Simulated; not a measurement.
# The P atom: HSE06 and PBE0 beside PBE, part 2 of 2

Aim: see what exact exchange does to the levels and moments, and what it costs. PBE is run first for comparison.

Plane waves with PAW, scalar-relativistic.

## (4) PBE0 single point

The run with PBE0.

Input file input.yaml:

```yaml
crystal:
  lattice:
    - [14.0, 0.0, 0.0]
    - [0.0, 14.4, 0.0]
    - [0.0, 0.0, 14.8]
  atoms:
    - { symbol: P, position: [0.5, 0.5, 0.5], spin: 3.0 }
  symmetry: { detect: false, time_reversal: true }
hamiltonian:
  xc: pbe0
  pseudopotentials:
    kind: paw
    paw:
      P: "pseudopotentials/P.paw"
basis:
  ecutwfc: 420
  fft_grid_basis: typed
kpoints:
  mp_grid: { grid: [1, 1, 1], shift: [0, 0, 0] }
magnetization:
  spin_polarized: true
scf:
  occupations: { method: fermi_dirac, width: 0.01 }
output:
  write_density: true
  write_potential: true
  elf: true
  volumetric_format: npy
```

Launch:

```console
dft run input.yaml --threads 4 --pin off --max-ram 10240MiB --backend cpu --events-out ev --progress --plain --runs-dir out
```

Standard output:

```text
Warning: RAYON_NUM_THREADS=4 ignored (pool sized by the plan → 4); use --threads N
Engine: dft, x86_64-unknown-linux-gnu
Pseudopotentials: kind: paw
Pseudopotential: P, paw, valence charge 5, recommended cutoff 420 eV (normal), <dir>
Functional definition: PBE0
  parameter a = 0.25
  parameter kappa = 0.804
  parameter beta = 0.06672455060314922
  exchange = (1 - a)*pbe_x(kappa = kappa, mu = beta*pi^2/3) + a*exact_x
  correlation = pbe_c(beta = beta)
Crystal: 1 atoms, lattice volume = 2983.680 Å³
Basis set: ecut = 420 eV, 58327 PW (Γ)
Bands: 8, of which v1, the nominal top of the filled ones, is band 3 counted from 1 (2 counted from 0)
Symmetry: 1 space group operations
k-points: 1
Non-local potential: P, projectors of the file, l = 0: 2, l = 1: 2, l = 2: 2
PAW form: soft (Blöchl's): semilocal exchange-correlation on the pseudo side does not see the compensation charge
PAW frozen core: P, regenerated for the run's functional, and the local potential with it (the file was generated under x = pbe(κ = 0.804, μ = 0.2195149727645171), c = pbe(β = 0.06672455060314922))
PAW one-centre angular grid: P, 110 points (default); XC on 64 Gauss nodes
Initial density: superposition of atomic densities (neutral atoms: chi_scale 0, normalization atom)
Starting moments: Σ|m| = 3 μB on 1 of 1 site
Initial wavefunctions: pseudopotential atomic-orbital guess
Functional: x = pbe(κ = 0.804, μ = 0.2195149727645171), c = pbe(β = 0.06672455060314922), warm-up for x = 0.75 pbe(κ = 0.804, μ = 0.2195149727645171) + 0.25 exact, c = pbe(β = 0.06672455060314922)
iter 1 solved again at ethr=1.75e-4 eV; its pass at ethr=1.00e-1 eV (dr2=8.76e-3 eV) is discarded
SCF iter   1: F=—  HF=-752.171112 eV  |F-HF|=—  |Δ(HF+E_count)|=         —  Δρ=1.11e-3 (↑5.69e-4 ↓1.11e-3)  dr2=2.59e-2  dr2_m=1.86e-2  M=3.000 μB ∫|m|=3.000 μB  β_m=0.30  ethr=1.75e-4  ⟨swp⟩=20.0  Hψ=189  notcnv=2  reapply=2
eigensolver tolerance schedule calibrated: the retry pair's looser diagonalisation under-reported the residual by θ = 0.66 (0.24/decade); ethr = c·dr2/N_el runs at the constant in force after the calibration composes with the one it found (an armed cap, an earlier calibration), c = 1.7e-2
preconditioner: auto → none  [insulator: Δε(μ)=2.547 eV  Ē_g=5.604 eV  σ=0.010 eV  W_gap=1.00  n_scr=32 (ndim 8)  ℏωp=1.2 eV  f_vac=0.927  D(μ)=0.00/eV (n_scr^D=0)]
SCF iter   2: F=—  HF=-752.178230 eV  |F-HF|=—  |Δ(HF+E_count)|=   7.12e-3  Δρ=7.68e-4 (↑5.50e-4 ↓7.68e-4)  dr2=5.50e-3  dr2_m=1.17e-2  M=3.000 μB ∫|m|=3.000 μB  β_m=0.30  ethr=8.99e-5  ⟨swp⟩=8.0  Hψ=57  notcnv=0  defer=1
SCF iter   3: F=—  HF=-752.185526 eV  |F-HF|=—  |Δ(HF+E_count)|=   7.30e-3  Δρ=5.40e-4 (↑5.40e-4 ↓5.05e-4)  dr2=1.08e-4  dr2_m=7.44e-3  M=3.000 μB ∫|m|=3.000 μB  β_m=1.00  ethr=1.91e-5  ⟨swp⟩=5.5  Hψ=59  notcnv=0  defer=4
SCF iter   4: F=—  HF=-752.197705 eV  |F-HF|=—  |Δ(HF+E_count)|=   1.22e-2  Δρ=1.20e-4 (↑1.20e-4 ↓4.22e-5)  dr2=2.83e-4  dr2_m=1.79e-4  M=3.000 μB ∫|m|=3.000 μB  β_m=1.00  ethr=3.76e-7  ⟨swp⟩=6.0  Hψ=80  notcnv=0  defer=7
SCF iter   5: F=—  HF=-752.197877 eV  |F-HF|=—  |Δ(HF+E_count)|=   1.72e-4  Δρ=2.31e-5 (↑2.31e-5 ↓1.07e-5)  dr2=6.51e-5  dr2_m=1.38e-6  M=3.000 μB ∫|m|=3.000 μB  β_m=0.30  ethr=3.76e-7  ⟨swp⟩=9.5  Hψ=72  notcnv=0  defer=2
Mixer restart at iter 5: flushing history
spin-set hold released at iteration 5 (site moments contracting): the magnetisation degrees of freedom join the quasi-Newton model from the next iteration; the mixer history was flushed
SCF iter   6: F=—  HF=-752.197948 eV  |F-HF|=—  |Δ(HF+E_count)|=   7.10e-5  Δρ=1.24e-5 (↑1.24e-5 ↓3.52e-6)  dr2=1.56e-5  dr2_m=6.17e-7  M=3.000 μB ∫|m|=3.000 μB  β_m=0.63  ethr=2.26e-7  ⟨swp⟩=9.5  Hψ=50  notcnv=0
iter 7 solved again at ethr=7.56e-10 eV; its pass at ethr=5.40e-8 eV (dr2=2.18e-7 eV) is discarded
SCF iter   7: F=-752.198075 eV  HF=-752.198075 eV  |F-HF|=6.05e-7  |Δ(HF+E_count)|=   1.27e-4  Δρ=4.23e-6 (↑4.23e-6 ↓3.00e-6)  dr2=2.13e-7  dr2_m=3.41e-7  M=3.000 μB ∫|m|=3.000 μB  ethr=7.56e-10  ⟨swp⟩=2.5  Hψ=77  notcnv=0  defer=1
SCF 1 stopped early in 7 iterations: F = -752.198075 eV  dr2 = 2.13e-7
Initial density: handed on by an earlier stage of this run
Starting moments: Σ|m| = 3 μB on 1 of 1 site; this step starts from the density that it was given
Initial wavefunctions: those handed on with the density
Functional: x = 0.75 pbe(κ = 0.804, μ = 0.2195149727645171) + 0.25 exact, c = pbe(β = 0.06672455060314922)
Exchange kernel: α = 0.2500, full range, Wigner–Seitz truncation, v(0) = 7101.2511 eV·Å³, q-mesh 1×1×1, nearest image of the exchange supercell L = 14.00 Å, pair-density grid 60×64×64, without the augmentation charges, whose exchange is taken in its separable form (sized by the pseudopotential files, 96×100×100 at the most)
Frozen-core exchange: fock
SCF iter   1: F=—  HF=-752.978076 eV  |F-HF|=—  |Δ(HF+E_count)|=         —  Δρ=7.30e-5 (↑7.30e-5 ↓3.27e-5)  dr2=3.59e-4  dr2_m=2.43e-5  M=3.000 μB ∫|m|=3.000 μB  β_m=0.30  ethr=4.26e-8  ⟨swp⟩=20.0  Hψ=197  notcnv=5
preconditioner: auto → none  [insulator: Δε(μ)=4.864 eV  Ē_g=7.107 eV  σ=0.010 eV  W_gap=1.00  n_scr=32 (ndim 8)  ℏωp=1.2 eV  f_vac=0.933  D(μ)=0.00/eV (n_scr^D=0)]
SCF iter   2: F=—  HF=-752.978464 eV  |F-HF|=—  |Δ(HF+E_count)|=   3.88e-4  Δρ=5.86e-5 (↑5.86e-5 ↓2.50e-5)  dr2=2.05e-4  dr2_m=1.69e-5  M=3.000 μB ∫|m|=3.000 μB  β_m=0.51  ethr=4.26e-8  ⟨swp⟩=9.0  Hψ=46  notcnv=0
SCF iter   3: F=—  HF=-752.978402 eV  |F-HF|=—  |Δ(HF+E_count)|=   6.20e-5  Δρ=1.08e-5 (↑1.08e-5 ↓5.43e-6)  dr2=7.83e-6  dr2_m=4.65e-7  M=3.000 μB ∫|m|=3.000 μB  β_m=0.57  ethr=4.26e-8  ⟨swp⟩=4.0  Hψ=41  notcnv=0  defer=3
SCF iter   4: F=—  HF=-752.978404 eV  |F-HF|=—  |Δ(HF+E_count)|=   2.10e-6  Δρ=3.09e-6 (↑3.09e-6 ↓9.64e-7)  dr2=6.91e-7  dr2_m=3.61e-8  M=3.000 μB ∫|m|=3.000 μB  β_m=0.79  ethr=4.26e-8  ⟨swp⟩=3.0  Hψ=31  notcnv=0
SCF iter   5: F=-752.978404 eV  HF=-752.978404 eV  |F-HF|=1.24e-7  |Δ(HF+E_count)|=   1.98e-7  Δρ=1.30e-6 (↑1.30e-6 ↓4.70e-7)  dr2=1.64e-7  dr2_m=5.66e-9  M=3.000 μB ∫|m|=3.000 μB  ethr=1.37e-8  ⟨swp⟩=3.0  Hψ=26  notcnv=0
SCF 2 stopped early in 5 iterations: F = -752.978404 eV  dr2 = 1.64e-7
hybrid outer 1: dexx = +4.832e-4 eV, tail = 4.07e-7 eV
Exchange kernel: α = 0.2500, full range, Wigner–Seitz truncation, v(0) = 7101.2511 eV·Å³, q-mesh 1×1×1, nearest image of the exchange supercell L = 14.00 Å, pair-density grid 60×64×64, without the augmentation charges, whose exchange is taken in its separable form (sized by the pseudopotential files, 96×100×100 at the most)
Frozen-core exchange: fock
SCF iter   1: F=—  HF=-752.978405 eV  |F-HF|=—  |Δ(HF+E_count)|=         —  Δρ=6.18e-7 (↑6.18e-7 ↓1.70e-7)  dr2=2.93e-8  dr2_m=1.57e-9  M=3.000 μB ∫|m|=3.000 μB  β_m=0.30  ethr=4.07e-8  ⟨swp⟩=20.0  Hψ=135  notcnv=3
preconditioner: auto → none  [insulator: Δε(μ)=4.872 eV  Ē_g=7.086 eV  σ=0.010 eV  W_gap=1.00  n_scr=32 (ndim 8)  ℏωp=1.2 eV  f_vac=0.936  D(μ)=0.00/eV (n_scr^D=0)]
SCF iter   2: F=-752.978405 eV  HF=-752.978405 eV  |F-HF|=4.90e-9  |Δ(HF+E_count)|=   8.69e-9  Δρ=3.40e-7 (↑3.40e-7 ↓5.86e-8)  dr2=6.84e-9  dr2_m=6.00e-10  M=3.000 μB ∫|m|=3.000 μB  ethr=5.84e-10  ⟨swp⟩=3.5  Hψ=27  notcnv=0  defer=2
SCF 3 converged in 2 iterations: F = -752.978405 eV  dr2 = 6.84e-9
hybrid outer 2: dexx = +1.725e-9 eV, tail = 1.57e-8 eV, Δε = 7.58e-4 eV (about 3.09e-4 eV left of the loop's levels)
WARN: The output density's exchange-correlation potential varies sharply where the density is thin. Do not read a vacuum level from v_tot or v_xc, or from such a field of the output density. On a cell that repeats whose density bears no net charge and no dipole along the vacuum's axis use v_es (v_loc + v_h of the components); under efield.dipole_correction with no amplitude use v_es + v_field, which holds any external_charges[].barrier, or the levels of the report's work_function block, which leave it out; under a non-zero efield.amplitude the vacuum is tilted and has no level; on a cell that repeats and bears such a dipole with no correction it is tilted too, and efield.dipole_correction with no amplitude gives each side of its ramp a level where efield: is served; in a cell that repeats whose density bears a net charge (total_charge, or a fill off its count) it is curved and has none; of a slab under crystal.periodic whose density bears no net charge use v_es, which has a level on each side, short of where the two are joined; of another it falls or rises all the way out and has none; of a slab beside external_charges read slab_vacuum_level instead, which it has where they leave it neutral. The grid or the basis barely resolves most such structure, and the values can differ between equally converged runs; as a rule a tighter scf.convergence.dr2_threshold does not remove it. Where the density itself ripples (under the LDA too) a higher basis.ecutwfc lessens it. The files hold the spikes' plane waves up to the density's cutoff. Files: v_tot_of_output_density and the like, and their columns of v_z.tsv (output.write_potential); v_xc_of_output_density and the like, and their columns of v_comp_z.tsv (output.write_potential_components). Measured: with its Gaussian average of σ = 0.25 Å subtracted twice, the exchange-correlation potential is over 0.1 eV at 1408 of the grid points where the equally averaged density (valence and model cores) is under 1e-3 e/Å³, and 1.62 eV at the most among them, at an averaged density of 4.0e-4 e/Å³. The input density's (outcome.potential() and, of a run that writes arrays, v_tot and v_xc) is over 0.1 eV, so measured, at 1426 points of its own thin density, 1.62 eV at the most. See output.write_potential in the manual, Limitations
this state was not tested for a lower state beside it, because the functional holds exact exchange (a hybrid, or Hartree-Fock), whose exchange loop this test does not read (fock_operator); the stability check (scf.self_checks: high) cannot read this state: a pseudopotential is PAW: the check reads norm-conserving sets alone
hybrid SCF converged: 2 outer / 7 inner (+7 warm-up), last move |dexx| = 1.73e-9 eV, tail = 1.57e-8 eV
Magnetization: 3.0000 μB (4.0000 up, 1.0000 down)
Absolute magnetization: 3.0004 μB (∫|ρ↑−ρ↓|, with the PAW one-centre terms)
Spin contamination: 0.0004 ħ² per cell (⟨S²⟩ above its minimum at these occupations)
Per-site moments (μB) at R_I (Å): [(2.99999595550847, 5.775)]
Free energy (F): -752.978405 eV
Frozen-core exchange: fock
Harris-Foulkes:  -752.978405 eV  (|F-HF|=4.90e-9)
Internal energy: -752.978405 eV  (E = F + TS)
E sigma→0 (E₀):  -752.978405 eV
Fermi energy:    -5.005253 eV
--- Per-component energies (eV) ---
  E_band       = -52.350731
  E_kinetic    = 65.746902
  E_local      = -297.035215  (includes V_loc(G=0)·N_el)
  E_nonlocal   = 34.194804
  E_hartree    = 107.914631
  E_xc         = -44.869366
  E_vxc        = -43.531003  (∫ρ·V_xc dr)
  E_exx        = -9.921651  (= α·E_x^exact, valence–valence)
  E_paw        = -573.490567  (= ΣΔE_a)
  E_vpaw       = -7.711144  (= ΣTr[D̂ρ^β])
  E_aug_tail   = 0.000003  (compensation charges beyond the density's cutoff)
  E_ewald      = -35.446645
  E_core_change = -0.071301  (= ΣΔE_core)
  E_smearing   = -0.000000  (= −TS)
  E_closure    = -0.000000  (closes the sum)
  Σ components = -752.978405   (vs F -752.978405, Δ=0.00e0)
--- Band table (eV) ---
  k-point 0 ↑: bands = ["-16.8921", "-7.4414", "-7.4414", "-7.4414", "-0.2097", "0.4767"]
  k-point 0 ↓: bands = ["-13.1345", "-2.5692", "-2.5691", "-2.5691", "0.0429", "0.7359"]
  guard bands above this table: 2 of the run's 8 bands. The solve was not asked for them (output.publish_guard_bands: true or output.eigenvalues: true publishes all)
```

Wall time 19 s (4 threads of Intel Xeon Platinum 8259CL at 2.50GHz (Skylake/Cascade Lake), shared host); peak memory 1.7 GiB.

Density in a lattice plane of the grid's cell (edges 14.00 and 14.80 Å, at 0.500 of the third edge), which holds P. It is the smooth density of the valence electrons, not physical close to the nuclei.

Values in e/Å³, 12 rows by 12 columns:
```
0.00 0.00 0.00 0.00 0.00 0.00 0.00 0.00 0.00 0.00 0.00 0.00
0.00 0.00 0.00 0.00 0.00 0.00 0.00 0.00 0.00 0.00 0.00 0.00
0.00 0.00 0.00 0.00 0.00 0.00 0.00 0.00 0.00 0.00 0.00 0.00
0.00 0.00 0.00 0.00 0.00 0.00 0.00 0.00 0.00 0.00 0.00 0.00
0.00 0.00 0.00 0.00 0.00 0.04 0.20 0.04 0.00 0.00 0.00 0.00
0.00 0.00 0.00 0.00 0.00 0.24 0.03 0.24 0.00 0.00 0.00 0.00
0.00 0.00 0.00 0.00 0.00 0.04 0.20 0.04 0.00 0.00 0.00 0.00
0.00 0.00 0.00 0.00 0.00 0.00 0.00 0.00 0.00 0.00 0.00 0.00
0.00 0.00 0.00 0.00 0.00 0.00 0.00 0.00 0.00 0.00 0.00 0.00
0.00 0.00 0.00 0.00 0.00 0.00 0.00 0.00 0.00 0.00 0.00 0.00
0.00 0.00 0.00 0.00 0.00 0.00 0.00 0.00 0.00 0.00 0.00 0.00
0.00 0.00 0.00 0.00 0.00 0.00 0.00 0.00 0.00 0.00 0.00 0.00
```
Columns run along the first of these edges and rows up along the second, over one cell in 12 and 12 even steps from the bottom left corner. Atoms in the plane (fractional): P at (0.50, 0.50).

Spin density (up less down) in a lattice plane of the grid's cell (edges 14.00 and 14.80 Å, at 0.500 of the third edge), which holds P.

Ten even steps from ' ' (-0.01 e/Å³) to '@' (0.31 e/Å³):
```
                                            
                                            
                                            
                                            
                                            
                                            
                                            
                    ..::..                  
                  ::##@@##::                
                  --@@  @@--                
                  ::##@@##::                
                    ..::..                  
                                            
                                            
                                            
                                            
                                            
                                            
                                            
                                            
```
Columns run along the first of these edges and rows up along the second, over one cell in 22 and 20 even steps from the bottom left corner. Atoms in the plane (fractional): P at (0.50, 0.50).

## (5) Side by side

```tsv
functional	gap between levels	Fermi energy (eV)	magnetic state	SCF cycles	exchange loops	CPU time
PBE	2.56 eV	-4.922	total moment 3.00 μB	7	-	56 s
HSE06	4.09 eV	-4.993	total moment 3.00 μB	13	2	49 s
PBE0	4.87 eV	-5.005	total moment 3.00 μB	14	2	58 s
```

## (6) Summary of results

What follows sums up all 2 parts.

```
                                                quantity                 value
                                                PBE: gap               2.56 eV
                                     PBE: magnetic state  total moment 3.00 μB
                                              HSE06: gap               4.09 eV
                                   HSE06: magnetic state  total moment 3.00 μB
                       HSE06: SCF cycles, exchange loops                 13, 2
                        HSE06: CPU time over that of PBE                  0.87
                                               PBE0: gap               4.87 eV
                                    PBE0: magnetic state  total moment 3.00 μB
                        PBE0: SCF cycles, exchange loops                 14, 2
                         PBE0: CPU time over that of PBE                     1
HSE06: above the element's usual form (black phosphorus)          3.33 eV/atom
```

What this shows: The gap goes from 2.56 eV under PBE to 4.09 eV under HSE06. HSE06 and PBE took about the same CPU time here. PBE0 gives a gap of 4.87 eV. The exchange operator of HSE06 was renewed in 2 outer loops. The atom lies 3.33 eV above the element's usual form under HSE06 (from a run of its own). Absolute energies differ from functional to functional, by eV per atom at times, and say nothing by themselves.
